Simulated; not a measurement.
# MgZn2Te3: one candidate of a structure search

Where does this trial cell of MgZn2Te3 go when cell and atoms are let free?

Computed with an electronic-structure code (DFT PBE, scalar-relativistic, plane waves, PAW, unless a step's input says otherwise).

## Step 1: Starting point

The structure is trigonal, space group P3m1 (No. 156). The conventional cell has a = 4.135 Å, b = 4.135 Å, c = 10.129 Å, α = 90.00°, β = 90.00°, γ = 120.00°. Mg (site symmetry 3m) is surrounded by 4 Te at 2.53 Å. Zn (site symmetry 3m) has 4 Te at 2.53 Å as nearest neighbours. Te (site symmetry 3m) is surrounded by 3 Mg at 2.53 Å and 1 Zn at 2.53 Å. Te (site symmetry 3m) has 4 Zn at 2.53 Å as nearest neighbours. Around Te (site symmetry 3m) lie 3 Zn at 2.53 Å and 1 Mg at 2.53 Å.

As a file:

```cif
data_structure
_symmetry_space_group_name_H-M 'P 1'
_symmetry_Int_Tables_number 1
_cell_length_a 4.1353
_cell_length_b 4.1353
_cell_length_c 10.1295
_cell_angle_alpha 90.000
_cell_angle_beta 90.000
_cell_angle_gamma 120.000
_cell_volume 150.02
loop_
_atom_site_label
_atom_site_type_symbol
_atom_site_fract_x
_atom_site_fract_y
_atom_site_fract_z
_atom_site_occupancy
Mg1 Mg 0.00000 0.00000 0.00000 1
Zn1 Zn 0.33333 0.66667 0.66667 1
Zn2 Zn 0.66667 0.33333 0.33333 1
Te1 Te 0.33333 0.66667 0.91667 1
Te2 Te 0.66667 0.33333 0.58333 1
Te3 Te 0.00000 0.00000 0.25000 1
```

The start is an ordering of an alloy on its end members' structure types: elements ordered on the sites of the ZnTe type, Zn/Mg on Zn (P3m1, No. 156).

## Step 2: Probe: one point on a coarse mesh

Input file input.yaml:

```yaml
crystal:
  lattice:
    - [4.13533805, 0.0, 0.0]
    - [-2.06766902, 3.5813078, 0.0]
    - [0.0, 0.0, 10.12946813]
  atoms:
    - { symbol: Mg, position: [0.0, 0.0, 0.0] }
    - { symbol: Zn, position: [0.33333333, 0.66666667, 0.66666667] }
    - { symbol: Zn, position: [0.66666667, 0.33333333, 0.33333333] }
    - { symbol: Te, position: [0.33333333, 0.66666667, 0.91666667] }
    - { symbol: Te, position: [0.66666667, 0.33333333, 0.58333333] }
    - { symbol: Te, position: [0.0, 0.0, 0.25] }
basis:
  ecutwfc: 420
kpoints:
  mp_grid: { grid: [6, 6, 2] }
hamiltonian:
  xc: pbe
scf:
  occupations: { method: gaussian, width: 0.1 }
  lower_state_search: "off"
output:
  forces: true
  stress: true
  eigenvalues: true
```

Run with:

```
$ dft run input.yaml --threads 1 --pin off --max-ram 2560MiB --backend cpu --events-out ev --progress --plain --runs-dir out
```

Output, shortened:

```text
[...]
SCF converged after 8 iterations
Free energy (F): -29503.870653 eV
[...]
E sigma→0 (E₀):  -29503.870653 eV
Fermi energy:    9.551859 eV
[...]
--- Forces (eV/Å), atoms counted from 1 ---
  atom   1  Mg     0.00000000    -0.00000000    -0.12593826
  atom   2  Zn     0.00000000    -0.00000000    -0.04782457
  atom   3  Zn     0.00000000    -0.00000000     0.09359908
  atom   4  Te     0.00000000    -0.00000000    -0.79802513
  atom   5  Te    -0.00000000     0.00000000    -0.01904424
  atom   6  Te    -0.00000000     0.00000000     0.89722717
[...]
--- Stress (GPa, compression-positive) ---
       14.151543      -0.000000      -0.000000
       -0.000000      14.151543       0.000000
       -0.000000       0.000000      14.155098
  P = ⅓ Tr σ = 14.1527 GPa (141.527 kbar)
--- Band table (eV; the first three rows and the last of 14) ---
[...]
```

It took 21 s on 1 thread of Intel Xeon at 2.50GHz (Skylake/Cascade Lake), shared host; peak memory 0.42 GiB.

Read-out: pressure 14.2 GPa, largest force 0.90 eV/Å, gap on this mesh 2.04 eV. A cheap, loose relaxation comes first.

(Part 1 of 4 ends here.)
